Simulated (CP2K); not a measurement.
# SnH4O2 (SMILES [OH][SnH2][OH]): AM1

Aim: the vertical electron affinity of SnH4O2 at AM1, from 2 runs. 

The calculation is run with CP2K 2026.2.

4 further runs of the same task are left out: 2 that didn't finish, 2 set aside as unsound or not needed.

## (1) The structure to begin with

The species is SnH4O2 (7 atoms), meant as a singlet with charge 0. SMILES: `[OH][SnH2][OH]`. Geometry: a GFN2-xTB relaxation, a rough one for these elements and not checked as a minimum. This is one conformer, not always the lowest.

Bond lengths: O1–Sn2 1.948 Å, Sn2–O3 1.913 Å, O1–H4 0.954 Å, Sn2–H5 1.667 Å, Sn2–H6 1.668 Å, O3–H7 0.957 Å. Angles: O1–Sn2–O3 99.3°, O1–Sn2–H5 111.2°, O1–Sn2–H6 111.3°, O3–Sn2–H5 110.0°, O3–Sn2–H6 109.9°, Sn2–O1–H4 118.2°, Sn2–O3–H7 112.7°, H5–Sn2–H6 114.2°.

## (2) Energy and gradient at AM1

The input, molecule.pdb:

```
HETATM    1 O    MOL A   1      -1.103  -0.769  -0.668  1.00  0.00           O
HETATM    2 Sn   MOL A   1       0.074   0.524   0.190  1.00  0.00          SN
HETATM    3 O    MOL A   1       1.610  -0.585   0.454  1.00  0.00           O
HETATM    4 H    MOL A   1      -1.979  -0.485  -0.918  1.00  0.00           H
HETATM    5 H    MOL A   1       0.446   1.779  -0.843  1.00  0.00           H
HETATM    6 H    MOL A   1      -0.534   1.010   1.665  1.00  0.00           H
HETATM    7 H    MOL A   1       1.486  -1.474   0.121  1.00  0.00           H
END
```

The input, job.inp:

```
&GLOBAL
 PROJECT job
 RUN_TYPE ENERGY_FORCE
 PRINT_LEVEL MEDIUM
&END GLOBAL
&FORCE_EVAL
 METHOD Quickstep
 &DFT
  CHARGE 0
  MULTIPLICITY 1
  # Quickstep
  &QS
   METHOD AM1
   EPS_DEFAULT 1.0E-10
   &SE
    &COULOMB
     CUTOFF [angstrom] 50
     RC_RANGE [angstrom] 0
    &END COULOMB
    &EXCHANGE
     CUTOFF [angstrom] 50
     RC_RANGE [angstrom] 0
    &END EXCHANGE
   &END SE
  &END QS
  # no periodic images
  &POISSON
   PERIODIC NONE
   POISSON_SOLVER ANALYTIC
  &END POISSON
  # SCF settings
  &SCF
   SCF_GUESS ATOMIC
   EPS_SCF 1.0E-07
   MAX_SCF 150
   ADDED_MOS 8
   &DIAGONALIZATION
    ALGORITHM STANDARD
   &END DIAGONALIZATION
   &MIXING
    METHOD DIRECT_P_MIXING
    ALPHA 0.4
   &END MIXING
  &END SCF
  &PRINT
   &MOMENTS
    PERIODIC F
    REFERENCE COM
    MAX_MOMENT 1
   &END MOMENTS
   &MO ON
    ENERGIES T
    OCCUPATION_NUMBERS T
    NDIGITS 6
    &EACH
     QS_SCF 0
    &END EACH
    ADD_LAST NUMERIC
   &END MO
   &HIRSHFELD OFF
   &END HIRSHFELD
  &END PRINT
 &END DFT
 &SUBSYS
  &CELL
   ABC [angstrom] 15.6 15.3 14.6
   PERIODIC NONE
  &END CELL
  &TOPOLOGY
   COORD_FILE_NAME molecule.pdb
   COORD_FILE_FORMAT PDB
   CONN_FILE_FORMAT OFF
   &CENTER_COORDINATES
   &END CENTER_COORDINATES
  &END TOPOLOGY
 &END SUBSYS
 # extra output
 &PRINT
  &FORCES ON
  &END FORCES
 &END PRINT
&END FORCE_EVAL
```

Started as:

```sh
$ OMP_NUM_THREADS=1 cp2k.psmp -i job.inp -o job.out
```

Log:

```text
CP2K| version string:                                       CP2K version 2026.2
 CP2K| Input file name                                                   job.inp

 GLOBAL| Basis set file name                                           BASIS_SET
 GLOBAL| Potential file name                                           POTENTIAL
 GLOBAL| Coordinate file name                                       molecule.pdb
 GLOBAL| Method name                                                        CP2K
 GLOBAL| Project name                                                        job
 GLOBAL| Run type                                                   ENERGY_FORCE
 GLOBAL| FFT library                                                       FFTW3
 GLOBAL| Diagonalization library                                       ScaLAPACK
 GLOBAL| Global print level                                               MEDIUM
 GLOBAL| Total number of message passing processes                             1
 GLOBAL| Number of threads for this process                                    1
 GLOBAL| CPU model name                          Intel(R) Xeon(R) Platinum 8488C

 CELL| Volume [angstrom^3]:                                          3484.728000
 CELL| Vector a [angstrom]:      15.600     0.000     0.000   |a| =    15.600000
 CELL| Vector b [angstrom]:       0.000    15.300     0.000   |b| =    15.300000
 CELL| Vector c [angstrom]:       0.000     0.000    14.600   |c| =    14.600000
 CELL| Angle (b,c), alpha [degree]:                                    90.000000
 CELL| Angle (a,c), beta  [degree]:                                    90.000000
 CELL| Angle (a,b), gamma [degree]:                                    90.000000
 CELL| Numerically orthorhombic:                                             YES
 CELL| Periodicity                                                          NONE

                                   2008 - 2015

 SEMIEMPIRICAL|                             Coulomb Integral cutoff/taper values
 SEMIEMPIRICAL| Cutoff [a.u.]                                             94.486
 SEMIEMPIRICAL| Taper  [a.u.]                                             94.486
 SEMIEMPIRICAL| Range  [a.u.]                                              0.000

 SEMIEMPIRICAL|                            Exchange Integral cutoff/taper values
 SEMIEMPIRICAL| Cutoff [a.u.]                                             94.486
 SEMIEMPIRICAL| Taper  [a.u.]                                             94.486
 SEMIEMPIRICAL| Range  [a.u.]                                              0.000

 *** WARNING in qs_environment.F:2210 :: More added MOs requested than     ***
 *** available. The full set of unoccupied MOs will be used. Use           ***
 *** 'ADDED_MOS -1' to always use all available MOs and to get rid of this ***
 *** warning.                                                              ***

 ATOMIC KIND INFORMATION

  1. Atomic kind: O                                     Number of atoms:       2

     Orbital Basis Set                                             Oxygen_STO-6G

       Number of orbital shell sets:                                           2
       Number of orbital shells:                                               2
       Number of primitive Cartesian functions:                               12
       Number of Cartesian basis functions:                                    4
       Number of spherical basis functions:                                    4
       Norm type:                                                              2

     AE Potential information for                                         Oxygen
       Gaussian exponent of the core charge distribution:               3.753049
       Electronic configuration (s p d ...):                       2   4   0   0

  2. Atomic kind: SN                                    Number of atoms:       1

     Orbital Basis Set                                                Tin_STO-6G

       Number of orbital shell sets:                                           2
       Number of orbital shells:                                               2
       Number of primitive Cartesian functions:                               12
       Number of Cartesian basis functions:                                    4
       Number of spherical basis functions:                                    4
       Norm type:                                                              2

     AE Potential information for                                            Tin
       Gaussian exponent of the core charge distribution:               1.005986
       Electronic configuration (s p d ...):                       2   2   0   0

  3. Atomic kind: H                                     Number of atoms:       4

     Orbital Basis Set                                           Hydrogen_STO-6G

       Number of orbital shell sets:                                           1
       Number of orbital shells:                                               1
       Number of primitive Cartesian functions:                                6
       Number of Cartesian basis functions:                                    1
       Number of spherical basis functions:                                    1
       Norm type:                                                              2

     AE Potential information for                                       Hydrogen
       Gaussian exponent of the core charge distribution:              12.500000
       Electronic configuration (s p d ...):                       1   0   0   0

 MOLECULE KIND INFORMATION

 All atoms are their own molecule, skipping detailed information

 TOTAL NUMBERS AND MAXIMUM NUMBERS

  Total number of            - Atomic kinds:                                   3
                             - Atoms:                                          7
                             - Shell sets:                                    10
                             - Shells:                                        10
                             - Primitive Cartesian functions:                 60
                             - Cartesian basis functions:                     16
                             - Spherical basis functions:                     16

  Maximum angular momentum of the orbital basis functions:                     1

 MODULE QUICKSTEP: ATOMIC COORDINATES IN ANGSTROM

   Atom Kind Element         X             Y             Z       Z(eff)     Mass
      1    1 O     8      6.881500      6.728500      6.258500   6.0000  15.9994
      2    2 SN   50      8.058500      8.021500      7.116500   4.0000 118.7100
      3    1 O     8      9.594500      6.912500      7.380500   6.0000  15.9994
      4    3 H     1      6.005500      7.012500      6.008500   1.0000   1.0079
      5    3 H     1      8.430500      9.276500      6.083500   1.0000   1.0079
      6    3 H     1      7.450500      8.507500      8.591500   1.0000   1.0079
      7    3 H     1      9.470500      6.023500      7.047500   1.0000   1.0079

 SCF PARAMETERS         Density guess:                                    ATOMIC
                        --------------------------------------------------------
                        max_scf:                                             150
                        max_scf_history:                                       0
                        max_diis:                                              4
                        --------------------------------------------------------
                        eps_scf:                                        1.00E-07
                        eps_scf_history:                                0.00E+00
                        eps_diis:                                       1.00E-01
                        eps_eigval:                                     1.00E-05
                        --------------------------------------------------------
                        level_shift [a.u.]:                             0.000000
                        added MOs                                         6    0
                        --------------------------------------------------------
                        Mixing method:                           DIRECT_P_MIXING
                        --------------------------------------------------------
                        No outer SCF

 PW_GRID| Information for grid number                                          1
 PW_GRID| Cutoff [a.u.]                                                      1.0
 PW_GRID| spherical cutoff:                                                   NO
 PW_GRID|   Bounds   1             -7       7                Points:          15
 PW_GRID|   Bounds   2             -7       7                Points:          15
 PW_GRID|   Bounds   3             -7       7                Points:          15
 PW_GRID| Volume element (a.u.^3)   6.968         Volume (a.u.^3)     23516.1105
 PW_GRID| Grid span                                                    FULLSPACE

 POISSON| Solver                                                        ANALYTIC
 POISSON| Periodicity                                                       NONE

 Extrapolation method: initial_guess

 Number of electrons:                                                         20
 Number of occupied orbitals:                                                 10
 Number of molecular orbitals:                                                16

 Number of orbital functions:                                                 16
 Number of independent orbital functions:                                     16

 SCF WAVEFUNCTION OPTIMIZATION

  Step     Update method      Time    Convergence         Total energy    Change
  ------------------------------------------------------------------------------
     1 P_Mix/Diag. 0.40E+00    0.0     0.75868586       -24.6020090301 -2.46E+01
     2 P_Mix/Diag. 0.40E+00    0.0     0.48771393       -25.9486958558 -1.35E+00
     3 P_Mix/Diag. 0.40E+00    0.0     0.30850021       -26.9028253138 -9.54E-01
     4 P_Mix/Diag. 0.40E+00    0.0     0.19511487       -27.5338324215 -6.31E-01
     5 P_Mix/Diag. 0.40E+00    0.0     0.12342776       -27.9360271610 -4.02E-01
     6 P_Mix/Diag. 0.40E+00    0.0     0.07823556       -28.1870229567 -2.51E-01
     7 DIIS/Diag.  0.86E-02    0.0     0.07196795       -28.3417036121 -1.55E-01
     8 DIIS/Diag.  0.95E-03    0.0     0.00602429       -28.5823779270 -2.41E-01
     9 DIIS/Diag.  0.46E-02    0.0     0.00417482       -28.5823254724  5.25E-05
    10 DIIS/Diag.  0.40E-02    0.0     0.00595740       -28.5823294083 -3.94E-06
    11 DIIS/Diag.  0.37E-03    0.0     0.00059630       -28.5823839776 -5.46E-05
    12 DIIS/Diag.  0.41E-04    0.0     0.00012707       -28.5823845427 -5.65E-07
    13 DIIS/Diag.  0.13E-04    0.0     0.00003574       -28.5823845612 -1.85E-08
    14 DIIS/Diag.  0.35E-05    0.0     0.00001461       -28.5823845631 -1.90E-09
    15 DIIS/Diag.  0.94E-06    0.0     0.00000432       -28.5823845632 -1.40E-10
    16 DIIS/Diag.  0.13E-06    0.0     0.00000033       -28.5823845632 -8.53E-12
    17 DIIS/Diag.  0.70E-07    0.0     0.00000018       -28.5823845632 -6.75E-14
    18 DIIS/Diag.  0.38E-07    0.0     0.00000007       -28.5823845632 -6.75E-14

  *** SCF run converged in    18 steps ***

  Core-core repulsion energy [eV]:                            902.98341133720226
  Core Hamiltonian energy [eV]:                             -1299.67246578863092
  Two-electron integral energy [eV]:                         -762.15436686941666
  Electronic energy [eV]:                                   -1680.74964922333947

  Total energy [eV]:                                         -777.76623788613711

  Atomic reference energy [eV]:                               775.80726055784544
  Heat of formation [kcal/mol]:                               -45.17509395988807

 MO| EIGENVALUES AND OCCUPATION NUMBERS
 MO|
 MO|  Index      Eigenvalue [a.u.]        Eigenvalue [eV]             Occupation
 MO|      1              -1.293405             -35.195350               2.000000
 MO|      2              -1.288963             -35.074455               2.000000
 MO|      3              -0.655024             -17.824117               2.000000
 MO|      4              -0.631320             -17.179094               2.000000
 MO|      5              -0.560374             -15.248549               2.000000
 MO|      6              -0.515043             -14.015022               2.000000
 MO|      7              -0.462272             -12.579056               2.000000
 MO|      8              -0.446839             -12.159102               2.000000
 MO|      9              -0.443116             -12.057795               2.000000
 MO|     10              -0.399824             -10.879766               2.000000
 MO|     11              -0.017737              -0.482644               0.000000
 MO|     12               0.034309               0.933602               0.000000
 MO|     13               0.055593               1.512750               0.000000
 MO|     14               0.072392               1.969886               0.000000
 MO|     15               0.217359               5.914651               0.000000
 MO|     16               0.224406               6.106395               0.000000
 MO| Sum:                                                              20.000000
 MO| E(Fermi):           -0.399824 a.u.        -10.879766 eV
 MO| Band gap:            0.382087 a.u.         10.397122 eV

 POPULATION ANALYSIS

  # Atom   Element   Kind        Atomic population                    Net charge
       1      O         1                 6.649611                     -0.649611
       3      O         1                 6.613684                     -0.613684
       2      SN        2                 2.779301                      1.220699
       4      H         3                 0.783160                      0.216840
       5      H         3                 1.202652                     -0.202652
       6      H         3                 1.202101                     -0.202101
       7      H         3                 0.769491                      0.230509
 # Total charge                          20.000000                     -0.000000

 SE_DIPOLE| Dipole type                                             non-periodic
 SE_DIPOLE| Moment [a.u.]           0.71577832      -0.68180936       0.07566385
 SE_DIPOLE| Moment [Debye]          1.81932685      -1.73298638       0.19231831
 SE_DIPOLE| Derivative [a.u.]       0.00000000       0.00000000       0.00000000

 ENERGY| Total FORCE_EVAL ( QS ) energy [hartree]            -28.582384563243838

 FORCES| Atomic forces [hartree/bohr]
 FORCES|   Atom     x               y               z               |f|
 FORCES|      1 -3.97893861E-02 -3.71844806E-02 -2.70133535E-02   6.07914642E-02
 FORCES|      2 -2.92683807E-02  9.36534054E-02  1.73122431E-02   9.96358982E-02
 FORCES|      3  5.90168207E-02 -4.89670168E-02  8.07845804E-03   7.71104101E-02
 FORCES|      4  7.56444988E-03 -2.12794738E-04  2.87792248E-03   8.09621031E-03
 FORCES|      5 -3.51906971E-03 -1.03133010E-02  9.96140695E-03   1.47640664E-02
 FORCES|      6  5.56942202E-03 -3.15897094E-03 -1.33645870E-02   1.48192356E-02
 FORCES|      7  4.26143922E-04  6.18315866E-03  2.14790992E-03   6.55946391E-03
 FORCES| Sum    -7.49400542E-16 -3.60822483E-16  1.80411242E-16
 FORCES| Total atomic force                                       8.51082988E-16

 MEMORY| Estimated peak process memory [MiB]                                 187

 -------------------------------------------------------------------------------
 ----                             MULTIGRID INFO                            ----
 -------------------------------------------------------------------------------
 total grid count     :           930              cutoff [a.u.]            1.00

 -------------------------------------------------------------------------------
 -                                                                             -
 -                                T I M I N G                                  -
 -                                                                             -
 -------------------------------------------------------------------------------
 SUBROUTINE                       CALLS  ASD         SELF TIME        TOTAL TIME
                                MAXIMUM       AVERAGE  MAXIMUM  AVERAGE  MAXIMUM
 CP2K                                 1  1.0    0.006    0.006    0.058    0.058
 qs_forces                            1  2.0    0.000    0.000    0.044    0.044
 qs_energies                          1  3.0    0.000    0.000    0.042    0.042
 scf_env_do_scf                       1  4.0    0.000    0.000    0.040    0.040
 scf_env_do_scf_inner_loop           18  5.0    0.001    0.001    0.040    0.040
 qs_scf_new_mos                      18  6.0    0.000    0.000    0.029    0.029
 calculate_dm_sparse                 18  7.0    0.000    0.000    0.017    0.017
 cp_dbcsr_plus_fm_fm_t               18  8.0    0.000    0.000    0.016    0.016
 dbcsr_multiply_generic              18  9.0    0.001    0.001    0.012    0.012
 rebuild_ks_matrix                   19  6.8    0.000    0.000    0.008    0.008
 build_se_fock_matrix                19  7.8    0.000    0.000    0.008    0.008
 qs_ks_update_qs_env                 18  6.0    0.000    0.000    0.007    0.007
 make_m2s                            36 10.0    0.000    0.000    0.007    0.007
 build_fock_matrix_coulomb           19  8.8    0.001    0.001    0.006    0.006
 qs_init_subsys                       1  2.0    0.001    0.001    0.005    0.005
 -------------------------------------------------------------------------------

 -------------------------------------------------------------------------------
```

It took 1.1 s on 1 thread of Intel Xeon Platinum 8488C (Sapphire Rapids), shared host; peak memory 0.19 GiB.

(Part 1 of 2 ends here.)
